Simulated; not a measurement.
# YHg (CsCl type): response to moved atoms and strain

Aim: move atoms of YHg (CsCl type) or strain its cell, and read the forces, the stress and the rise in energy.

Computed with an electronic-structure code (DFT PBE, scalar-relativistic, plane waves, PAW, unless a step's input says otherwise).

### 1 Starting point

Symmetry: Pm-3m, No. 221, cubic system. The conventional cell has a = 3.728 Å, b = 3.728 Å, c = 3.728 Å, α = 90.00°, β = 90.00°, γ = 90.00°. Around Y (site symmetry m-3m) lie 8 Hg at 3.23 Å. Hg (site symmetry m-3m) is surrounded by 8 Y at 3.23 Å.

Structure file:

```
Y Hg
1.0
     3.72826    0.00000    0.00000
     0.00000    3.72826    0.00000
     0.00000    0.00000    3.72826
Y Hg
1 1
Cartesian
  0.0000 0.0000 0.0000
  1.8641 1.8641 1.8641
```

This cell comes from an earlier session at PBE: 25.911 Å³/atom at 0.00 GPa, on a 10×10×10 mesh.

The changes: atom 1 (Y) moved 0.2 Å along y; atom 1 (Y) moved 0.05 Å along x; strain e4 = -0.02, atoms carried along; strain e2 = -0.02, atoms carried along; all atoms moved at random (σ = 0.15 Å), cell strained at random (1 %); all atoms moved at random (σ = 0.1 Å), cell strained at random (1 %).

### 2 Atom 1 (Y) moved 0.2 Å along y

The input, input.yaml:

```yaml
crystal:
  lattice:
    - [3.7282588104, 0.0, 0.0]
    - [0.0, 3.7282588104, 0.0]
    - [0.0, 0.0, 3.7282588104]
  atoms:
    - { symbol: "Y", position: [0.0, 0.0536443445, 0.0] }
    - { symbol: Hg, position: [0.5, 0.5, 0.5] }
basis:
  ecutwfc: 420
  ecutrho_ratio: 4
kpoints:
  mp_grid: { grid: [10, 10, 10] }
hamiltonian:
  xc: pbe
scf:
  occupations: { method: gaussian, width: 0.05 }
output:
  forces: true
  stress: true
  eigenvalues: true
  write_density: true
  write_potential: true
  elf: true
  volumetric_format: npy
```

Run with:

```bash
$ dft run input.yaml --threads 2 --pin off --max-ram 2662MiB --backend cpu --events-out ev --progress --plain --runs-dir out
```

The log of the run:

```text
Warning: RAYON_NUM_THREADS=2 ignored (pool sized by the plan → 2); use --threads N
Engine: dft, aarch64-unknown-linux-gnu
Pseudopotentials: kind: paw
Pseudopotential: Y, paw, valence charge 11, recommended cutoff 420 eV (normal), Y.paw
Pseudopotential: Hg, paw, valence charge 20, recommended cutoff 420 eV (normal), Hg.paw
Functional definition: PBE
  parameter kappa = 0.804
  parameter beta = 0.06672455060314922
  exchange = pbe_x(kappa = kappa, mu = beta*pi^2/3)
  correlation = pbe_c(beta = beta)
Crystal: 2 atoms, lattice volume = 51.822 Å³
Basis set: ecut = 420 eV, 1021 PW (Γ), exchange–correlation on 50×50×50 points (8 copies of the dense FFT grid, shifted against one another)
Bands: 20, of which v1, the nominal top of the filled ones, is band 16 counted from 1 (15 counted from 0)
Symmetry: 8 space group operations
Space group: P4mm (ITA 99), of the structure as read, at distance tolerance 3.7e-5 Å
k-points: 126 of 1000 (time reversal used)
Non-local potential: Y, projectors of the file, l = 0: 3, l = 1: 2, l = 2: 2, l = 3: 1
Non-local potential: Hg, projectors of the file, l = 0: 3, l = 1: 2, l = 2: 2, l = 3: 1
PAW form: soft (Blöchl's): semilocal exchange-correlation on the pseudo side does not see the compensation charge
PAW one-centre angular grid: Y, 590 points (default); XC on 64 Gauss nodes
PAW one-centre angular grid: Hg, 590 points (default); XC on 64 Gauss nodes
Initial density: superposition of atomic densities (neutral atoms: chi_scale 0, normalization atom), corrected by the library's trained network
Initial wavefunctions: pseudopotential atomic-orbital guess
Functional: x = pbe(κ = 0.804, μ = 0.2195149727645171), c = pbe(β = 0.06672455060314922)
SCF iter   1: F=—  HF=-17663.132865 eV  |F-HF|=—  |Δ(HF+E_count)|=         —  Δρ=1.73e-3  dr2=1.73e-3  ethr=1.77e-3  ⟨swp⟩=5.9  Hψ=10356  notcnv=0
preconditioner: auto → Kerker (q_TF=auto, 2.504 Å⁻¹)  [metal: Δε(μ)=0.007 eV  Ē_g=13.114 eV  σ=0.050 eV  W_gap=0.08  n_scr=18 (ndim 8)  ℏωp=23.6 eV  f_vac=0.000  D(μ)=2.26/eV (n_scr^D=18)]
SCF iter   2: F=—  HF=-17663.133768 eV  |F-HF|=—  |Δ(HF+E_count)|=   9.03e-4  Δρ=1.09e-3  dr2=7.89e-4  ethr=5.59e-6  ⟨swp⟩=2.0  Hψ=4374  notcnv=0
SCF iter   3: F=—  HF=-17663.133648 eV  |F-HF|=—  |Δ(HF+E_count)|=   1.19e-4  Δρ=1.61e-4  dr2=1.51e-5  ethr=2.54e-6  ⟨swp⟩=2.1  Hψ=2981  notcnv=0
SCF iter   4: F=—  HF=-17663.133665 eV  |F-HF|=—  |Δ(HF+E_count)|=   1.68e-5  Δρ=7.00e-5  dr2=1.81e-6  ethr=4.88e-8  ⟨swp⟩=2.2  Hψ=3817  notcnv=0
SCF iter   5: F=—  HF=-17663.133665 eV  |F-HF|=—  |Δ(HF+E_count)|=   5.60e-7  Δρ=1.70e-5  dr2=1.70e-7  ethr=5.85e-9  ⟨swp⟩=2.0  Hψ=3535  notcnv=0
SCF iter   6: F=-17663.133665 eV  HF=-17663.133665 eV  |F-HF|=2.91e-9  |Δ(HF+E_count)|=   1.67e-8  Δρ=4.69e-6  dr2=1.71e-8  ethr=3.23e-10  ⟨swp⟩=7.8  Hψ=14122  notcnv=0
SCF 1 converged in 6 iterations: F = -17663.133665 eV  dr2 = 1.71e-8
SCF converged after 6 iterations
Free energy (F): -17663.133665 eV
Harris-Foulkes:  -17663.133665 eV  (|F-HF|=2.91e-9)
Internal energy: -17663.130722 eV  (E = F + TS)
E sigma→0 (E₀):  -17663.132194 eV
Entropy (-TS):   -0.002943 eV (-1.472 meV/atom)
Fermi energy:    13.318182 eV
--- Per-component energies (eV) ---
  E_band       = -514.413225
  E_kinetic    = 908.518697
  E_local      = -3406.297704  (includes V_loc(G=0)·N_el)
  E_nonlocal   = 118.818089
  E_hartree    = 1409.997242
  E_xc         = -395.255564
  E_vxc        = -463.411214  (∫ρ·V_xc dr)
  E_paw        = -12767.894597  (= ΣΔE_a)
  E_vpaw       = -492.037874  (= ΣTr[D̂ρ^β])
  E_aug_tail   = 0.000921  (compensation charges beyond the density's cutoff)
  E_ewald      = -3531.017807
  E_smearing   = -0.002943  (= −TS)
  E_closure    = 0.000000  (closes the sum)
  Σ components = -17663.133665   (vs F -17663.133665, Δ=0.00e0)
--- Forces (eV/Å), atoms counted from 1 ---
  atom   1  Y      0.00000000    -0.38731316     0.00000000
  atom   2  Hg    -0.00000000     0.38740623     0.00000000
  max |Σ_I F_I| component: 9.31e-5 eV/Å
--- Stress (GPa, compression-positive) ---
        0.650775      -0.000000       0.000000
       -0.000000       0.452219       0.000000
        0.000000       0.000000       0.650775
  P = ⅓ Tr σ = 0.5846 GPa (5.846 kbar)
--- Band table (eV; the first three rows and the last of 126) ---
  k-point 0: bands = ["-102.1015", "-50.5105", "-50.5105", "-50.5025", "-29.9845", "-9.8768", "-9.8768", "-9.8665", "5.5177", "5.6209", "5.6538", "6.1452", "6.1749", "6.1749", "13.4291", "13.5644", "16.8534", "16.8534", "16.9395", "17.6859"]
  k-point 1: bands = ["-102.1015", "-50.5107", "-50.5105", "-50.5025", "-29.9832", "-9.8990", "-9.8754", "-9.8649", "5.6293", "5.6595", "5.6991", "6.1345", "6.1634", "6.1798", "13.4065", "13.5171", "16.2230", "16.2862", "16.8816", "17.0064"]
  k-point 2: bands = ["-102.1015", "-50.5113", "-50.5105", "-50.5025", "-29.9797", "-9.9566", "-9.8716", "-9.8607", "5.6847", "5.7516", "6.1066", "6.1085", "6.1376", "6.1907", "13.0021", "13.4297", "15.4324", "15.5543", "16.3593", "16.8479"]
  k-point 125: bands = ["-102.1014", "-50.5124", "-50.5124", "-50.5044", "-29.9450", "-10.0451", "-10.0451", "-10.0331", "5.8524", "5.8646", "5.8646", "6.5453", "6.5547", "10.8950", "11.4429", "11.4429", "11.8891", "17.9553", "17.9595", "18.3497"]
```

It took 7.4 s on 2 threads of Arm Neoverse V1, shared host; peak memory 0.43 GiB.

Result: volume 25.911 Å³/atom, pressure 0.58 GPa, no gap.

Forces on the atoms, as numbers:

```csv
atom,x (eV/Å),y (eV/Å),z (eV/Å)
Y1,0.000,-0.387,0.000
Hg2,0.000,0.387,0.000
```

Density in a lattice plane of the grid's cell (edges 3.73 and 3.73 Å, at 0.054 of the third edge), which holds Y.

Ten even steps from ' ' (0.07 e/Å³) to '@' (3.63 e/Å³):
```
@@@@@@%%**--..                      ..--**%%@@@@
@@@@%%##==::..                      ..::==##%%@@
####**==--..                          ..--==**##
====--::..                              ..::--==
........                                  ......
                                                
                                                
                                                
                                                
                                                
                                                
                                                
                                                
                                                
........                                  ......
====--::..                              ..::--==
####**==--..                          ..--==**##
@@@@%%##==::..                      ..::==##%%@@
@@@@@@%%**--..                      ..--**%%@@@@
%%@@@@@@**--..                      ..--**@@@@@@
```
Columns run along the first of these edges and rows up along the second, over one cell in 24 and 20 even steps from the bottom left corner. Atoms in the plane (fractional): Y at (0.00, 0.00).

ELF in the same plane.

Values, 12 rows by 12 columns:
```
0.67 0.80 0.83 0.50 0.10 0.10 0.16 0.10 0.10 0.50 0.83 0.80
0.84 0.83 0.70 0.27 0.09 0.17 0.25 0.17 0.09 0.27 0.70 0.83
0.60 0.50 0.27 0.11 0.15 0.28 0.32 0.28 0.15 0.11 0.27 0.50
0.12 0.10 0.09 0.15 0.26 0.32 0.33 0.32 0.26 0.15 0.09 0.10
0.07 0.10 0.17 0.28 0.32 0.32 0.31 0.32 0.32 0.28 0.17 0.10
0.12 0.16 0.25 0.32 0.33 0.31 0.30 0.31 0.33 0.32 0.25 0.16
0.07 0.10 0.17 0.28 0.32 0.32 0.31 0.32 0.32 0.28 0.17 0.10
0.12 0.10 0.09 0.15 0.26 0.32 0.33 0.32 0.26 0.15 0.09 0.10
0.60 0.50 0.27 0.11 0.15 0.28 0.32 0.28 0.15 0.11 0.27 0.50
0.84 0.83 0.70 0.27 0.09 0.17 0.25 0.17 0.09 0.27 0.70 0.83
0.67 0.80 0.83 0.50 0.10 0.10 0.16 0.10 0.10 0.50 0.83 0.80
0.34 0.67 0.84 0.60 0.12 0.07 0.12 0.07 0.12 0.60 0.84 0.67
```
Columns run along the first of these edges and rows up along the second, over one cell in 12 and 12 even steps from the bottom left corner. Atoms in the plane (fractional): Y at (0.00, 0.00).

Both are smooth fields of the valence electrons: close to the nuclei they are not physical.

ELF in the plane through atom 1 (Y) and two of its nearest Hg neighbours, 7.2 Å on a side, that atom in the middle and its first bond to the right.

Ten even steps from '0' (0.06) to '9' (0.86):
```
0059999610233455543331038
0399779930234567653331069
0399769930234568653331049
0169999610333455543332015
1003553001333333332233100
3210000001112233332223332
3333222100001101222222333
3333332100588841023334443
5554332005998995013345665
6665332017973797113346885
6654333105998995013345665
4543233101589850023334444
3332223210011000023333333
3333223333211100000011223
0122322233333320003542001
4102333444333310169999511
9402334565533310499679831
9502334566543310499779820
8302334555433320169999501
```
Atoms in the plane (Å from the middle): Hg (0.9, 3.0), Hg (3.1, 0.0), Y (-2.2, 3.0), Y (0.0, 0.0), Y (2.2, -3.0).

### 3 Atom 1 (Y) moved 0.05 Å along x

input.yaml: that of step 2 with these lines changed.

```diff
@@ -6,3 +6,3 @@
   atoms:
-    - { symbol: "Y", position: [0.0, 0.0536443445, 0.0] }
+    - { symbol: "Y", position: [0.0134110861, 0.0, 0.0] }
     - { symbol: Hg, position: [0.5, 0.5, 0.5] }
@@ -21,5 +21 @@
   eigenvalues: true
-  write_density: true
-  write_potential: true
-  elf: true
-  volumetric_format: npy
```

Run with:

```bash
$ dft run input.yaml --threads 2 --pin off --max-ram 2662MiB --backend cpu --events-out ev --progress --plain --runs-dir out
```

The log of the run:

```text
Warning: RAYON_NUM_THREADS=2 ignored (pool sized by the plan → 2); use --threads N
[... 9 set-up lines as earlier in the session ...]
Crystal: 2 atoms, lattice volume = 51.822 Å³
Basis set: ecut = 420 eV, 1021 PW (Γ), exchange–correlation on 50×50×50 points (8 copies of the dense FFT grid, shifted against one another)
Bands: 20, of which v1, the nominal top of the filled ones, is band 16 counted from 1 (15 counted from 0)
[... 2 set-up lines as earlier in the session ...]
k-points: 126 of 1000 (time reversal used)
[... 8 set-up lines as earlier in the session ...]
SCF iter   1: F=—  HF=-17663.169437 eV  |F-HF|=—  |Δ(HF+E_count)|=         —  Δρ=1.68e-3  dr2=1.94e-3  ethr=1.77e-3  ⟨swp⟩=5.8  Hψ=10309  notcnv=0
preconditioner: auto → Kerker (q_TF=auto, 2.504 Å⁻¹)  [metal: Δε(μ)=0.016 eV  Ē_g=13.093 eV  σ=0.050 eV  W_gap=0.18  n_scr=18 (ndim 8)  ℏωp=23.6 eV  f_vac=0.000  D(μ)=2.36/eV (n_scr^D=18)]
SCF iter   2: F=—  HF=-17663.170257 eV  |F-HF|=—  |Δ(HF+E_count)|=   8.19e-4  Δρ=1.08e-3  dr2=8.62e-4  ethr=6.25e-6  ⟨swp⟩=2.1  Hψ=4397  notcnv=0
SCF iter   3: F=—  HF=-17663.170091 eV  |F-HF|=—  |Δ(HF+E_count)|=   1.65e-4  Δρ=1.49e-4  dr2=9.83e-6  ethr=2.78e-6  ⟨swp⟩=2.0  Hψ=2865  notcnv=0
SCF iter   4: F=—  HF=-17663.170115 eV  |F-HF|=—  |Δ(HF+E_count)|=   2.35e-5  Δρ=6.76e-5  dr2=1.29e-6  ethr=3.17e-8  ⟨swp⟩=2.1  Hψ=3763  notcnv=0
iter 5 did not close the SCF: its close was put off for the readings that it lacked (scf_convergence_deferred on its scf_iter line)
SCF iter   5: F=-17663.170116 eV  HF=-17663.170116 eV  |F-HF|=3.27e-9  |Δ(HF+E_count)|=   8.27e-7  Δρ=9.56e-6  dr2=4.41e-8  ethr=4.15e-9  ⟨swp⟩=2.5  Hψ=3958  notcnv=0
SCF iter   6: F=-17663.170116 eV  HF=-17663.170116 eV  |F-HF|=2.04e-10  |Δ(HF+E_count)|=   1.48e-8  Δρ=2.33e-6  dr2=3.34e-9  ethr=1.42e-10  ⟨swp⟩=2.4  Hψ=8354  notcnv=0
SCF 1 converged in 6 iterations: F = -17663.170116 eV  dr2 = 3.34e-9
SCF converged after 6 iterations
Free energy (F): -17663.170116 eV
Harris-Foulkes:  -17663.170116 eV  (|F-HF|=2.04e-10)
Internal energy: -17663.166976 eV  (E = F + TS)
E sigma→0 (E₀):  -17663.168546 eV
Entropy (-TS):   -0.003140 eV (-1.570 meV/atom)
Fermi energy:    13.322241 eV
--- Per-component energies (eV) ---
  E_band       = -513.833465
  E_kinetic    = 908.209002
  E_local      = -3397.186083  (includes V_loc(G=0)·N_el)
  E_nonlocal   = 118.820328
  E_hartree    = 1405.792214
  E_xc         = -395.160623
  E_vxc        = -463.282753  (∫ρ·V_xc dr)
  E_paw        = -12767.867249  (= ΣΔE_a)
  E_vpaw       = -491.981675  (= ΣTr[D̂ρ^β])
  E_aug_tail   = 0.000942  (compensation charges beyond the density's cutoff)
  E_ewald      = -3535.775507
  E_smearing   = -0.003140  (= −TS)
  E_closure    = -0.000000  (closes the sum)
  Σ components = -17663.170116   (vs F -17663.170116, Δ=0.00e0)
--- Forces (eV/Å), atoms counted from 1 ---
  atom   1  Y     -0.09845106    -0.00000000     0.00000000
  atom   2  Hg     0.09845778     0.00000000     0.00000000
  max |Σ_I F_I| component: 6.72e-6 eV/Å
--- Stress (GPa, compression-positive) ---
        0.028151       0.000000       0.000000
        0.000000       0.038964       0.000000
        0.000000       0.000000       0.038964
  P = ⅓ Tr σ = 0.0354 GPa (0.354 kbar)
--- Band table (eV; the first three rows and the last of 126) ---
  k-point 0: bands = ["-102.0642", "-50.4706", "-50.4706", "-50.4701", "-30.0072", "-9.8916", "-9.8916", "-9.8909", "5.5222", "5.6733", "5.6754", "6.2021", "6.2040", "6.2040", "13.5376", "13.5465", "16.9241", "16.9241", "16.9300", "17.6279"]
  k-point 1: bands = ["-102.0642", "-50.4708", "-50.4706", "-50.4701", "-30.0059", "-9.9136", "-9.8901", "-9.8894", "5.6452", "5.6880", "5.7346", "6.1914", "6.1933", "6.2094", "13.4853", "13.5220", "16.2297", "16.2346", "16.9054", "16.9837"]
  k-point 2: bands = ["-102.0642", "-50.4713", "-50.4705", "-50.4700", "-30.0025", "-9.9706", "-9.8862", "-9.8855", "5.7225", "5.7836", "6.1242", "6.1641", "6.1658", "6.2234", "13.0186", "13.4733", "15.4354", "15.4437", "16.3622", "16.8490"]
  k-point 125: bands = ["-102.0642", "-50.4725", "-50.4725", "-50.4719", "-29.9678", "-10.0587", "-10.0587", "-10.0579", "5.8925", "5.8933", "5.8933", "6.5900", "6.5906", "11.2707", "11.4249", "11.4249", "11.5248", "17.9515", "17.9518", "18.4532"]
```

Run time: 5 s. Hardware: 2 threads of Arm Neoverse V1, shared host; peak memory 0.42 GiB.

Read off: volume 25.911 Å³/atom, pressure 0.04 GPa, no gap.

Forces on the atoms, as numbers:

| atom | x (eV/Å) | y (eV/Å) | z (eV/Å) |
| --- | --- | --- | --- |
| Y1 | -0.098 | 0.000 | 0.000 |
| Hg2 | 0.098 | 0.000 | 0.000 |

### 4 Strain e4 = -0.02, atoms carried along

input.yaml: that of step 3 with these lines changed.

```diff
@@ -3,6 +3,6 @@
     - [3.7282588104, 0.0, 0.0]
-    - [0.0, 3.7282588104, 0.0]
-    - [0.0, 0.0, 3.7282588104]
+    - [0.0, 3.7282588104, -0.0372825881]
+    - [0.0, -0.0372825881, 3.7282588104]
   atoms:
-    - { symbol: "Y", position: [0.0134110861, 0.0, 0.0] }
+    - { symbol: "Y", position: [0.0, 0.0, 0.0] }
     - { symbol: Hg, position: [0.5, 0.5, 0.5] }
```

Run with:

```bash
$ dft run input.yaml --threads 2 --pin off --max-ram 2662MiB --backend cpu --events-out ev --progress --plain --runs-dir out
```

The log of the run:

```text
Warning: RAYON_NUM_THREADS=2 ignored (pool sized by the plan → 2); use --threads N
[... 9 set-up lines as earlier in the session ...]
Crystal: 2 atoms, lattice volume = 51.817 Å³
Basis set: ecut = 420 eV, 1021 PW (Γ), exchange–correlation on 50×50×50 points (8 copies of the dense FFT grid, shifted against one another)
Bands: 20, of which v1, the nominal top of the filled ones, is band 16 counted from 1 (15 counted from 0)
[... 1 set-up line as earlier in the session ...]
Space group: Cmmm (ITA 65), of the structure as read, at distance tolerance 3.7e-5 Å
k-points: 186 of 1000
[... 8 set-up lines as earlier in the session ...]
SCF iter   1: F=—  HF=-17663.169574 eV  |F-HF|=—  |Δ(HF+E_count)|=         —  Δρ=1.66e-3  dr2=1.87e-3  ethr=1.77e-3  ⟨swp⟩=5.9  Hψ=15243  notcnv=0
preconditioner: auto → Kerker (q_TF=auto, 2.504 Å⁻¹)  [metal: Δε(μ)=0.018 eV  Ē_g=13.085 eV  σ=0.050 eV  W_gap=0.19  n_scr=18 (ndim 8)  ℏωp=23.6 eV  f_vac=0.000  D(μ)=2.29/eV (n_scr^D=18)]
SCF iter   2: F=—  HF=-17663.170393 eV  |F-HF|=—  |Δ(HF+E_count)|=   8.19e-4  Δρ=1.06e-3  dr2=8.29e-4  ethr=6.02e-6  ⟨swp⟩=2.0  Hψ=6449  notcnv=0
SCF iter   3: F=—  HF=-17663.170238 eV  |F-HF|=—  |Δ(HF+E_count)|=   1.54e-4  Δρ=1.46e-4  dr2=9.45e-6  ethr=2.67e-6  ⟨swp⟩=2.0  Hψ=4243  notcnv=0
SCF iter   4: F=—  HF=-17663.170264 eV  |F-HF|=—  |Δ(HF+E_count)|=   2.56e-5  Δρ=6.60e-5  dr2=1.22e-6  ethr=3.05e-8  ⟨swp⟩=2.1  Hψ=5576  notcnv=0
iter 5 did not close the SCF: its close was put off for the readings that it lacked (scf_convergence_deferred on its scf_iter line)
SCF iter   5: F=-17663.170265 eV  HF=-17663.170265 eV  |F-HF|=6.33e-9  |Δ(HF+E_count)|=   8.00e-7  Δρ=9.13e-6  dr2=3.77e-8  ethr=3.94e-9  ⟨swp⟩=2.6  Hψ=5885  notcnv=0
SCF iter   6: F=-17663.170265 eV  HF=-17663.170265 eV  |F-HF|=1.86e-10  |Δ(HF+E_count)|=   1.56e-8  Δρ=2.12e-6  dr2=2.76e-9  ethr=1.22e-10  ⟨swp⟩=2.3  Hψ=11715  notcnv=0
SCF 1 converged in 6 iterations: F = -17663.170265 eV  dr2 = 2.76e-9
SCF converged after 6 iterations
Free energy (F): -17663.170265 eV
Harris-Foulkes:  -17663.170265 eV  (|F-HF|=1.86e-10)
Internal energy: -17663.167218 eV  (E = F + TS)
E sigma→0 (E₀):  -17663.168742 eV
Entropy (-TS):   -0.003046 eV (-1.523 meV/atom)
Fermi energy:    13.321810 eV
--- Per-component energies (eV) ---
  E_band       = -513.764304
  E_kinetic    = 908.211410
  E_local      = -3396.619030  (includes V_loc(G=0)·N_el)
  E_nonlocal   = 118.824809
  E_hartree    = 1405.542789
  E_xc         = -395.159843
  E_vxc        = -463.281717  (∫ρ·V_xc dr)
  E_paw        = -12767.870875  (= ΣΔE_a)
  E_vpaw       = -491.988622  (= ΣTr[D̂ρ^β])
  E_aug_tail   = 0.000936  (compensation charges beyond the density's cutoff)
  E_ewald      = -3536.097413
  E_smearing   = -0.003046  (= −TS)
  E_closure    = -0.000000  (closes the sum)
  Σ components = -17663.170265   (vs F -17663.170265, Δ=0.00e0)
--- Forces (eV/Å), atoms counted from 1 ---
  atom   1  Y      0.00000000    -0.00000000    -0.00000000
  atom   2  Hg     0.00000000     0.00000000     0.00000000
  max |Σ_I F_I| component: 2.52e-29 eV/Å
--- Stress (GPa, compression-positive) ---
        0.046131       0.000000      -0.000000
        0.000000       0.018876       0.703340
        0.000000       0.703340       0.018876
  P = ⅓ Tr σ = 0.0280 GPa (0.280 kbar)
--- Band table (eV; the first three rows and the last of 186) ---
  k-point 0: bands = ["-102.0618", "-50.4741", "-50.4681", "-50.4618", "-30.0050", "-9.8909", "-9.8893", "-9.8871", "5.5230", "5.6760", "5.6771", "6.1818", "6.2053", "6.2284", "13.5484", "13.5497", "16.9247", "16.9247", "16.9417", "17.6250"]
  k-point 1: bands = ["-102.0618", "-50.4742", "-50.4681", "-50.4619", "-30.0037", "-9.9111", "-9.8878", "-9.8874", "5.6463", "5.6895", "5.7372", "6.1789", "6.1949", "6.2262", "13.4904", "13.5297", "16.2291", "16.2329", "16.9104", "16.9872"]
  k-point 2: bands = ["-102.0618", "-50.4744", "-50.4681", "-50.4622", "-30.0002", "-9.9680", "-9.8840", "-9.8836", "5.7244", "5.7859", "6.1225", "6.1613", "6.1709", "6.2308", "13.0223", "13.4786", "15.4377", "15.4392", "16.3658", "16.8518"]
  k-point 185: bands = ["-102.0617", "-50.4759", "-50.4699", "-50.4637", "-29.9656", "-10.0580", "-10.0565", "-10.0539", "5.8929", "5.8950", "5.8975", "6.5923", "6.5927", "11.3717", "11.3932", "11.4253", "11.4583", "17.9517", "17.9531", "18.3513"]
```

Run time: 4.3 s. Hardware: 2 threads of Arm Neoverse V1, shared host; peak memory 0.43 GiB.

In short: volume 25.909 Å³/atom, pressure 0.03 GPa, no gap.

[end of part 1 of 2]
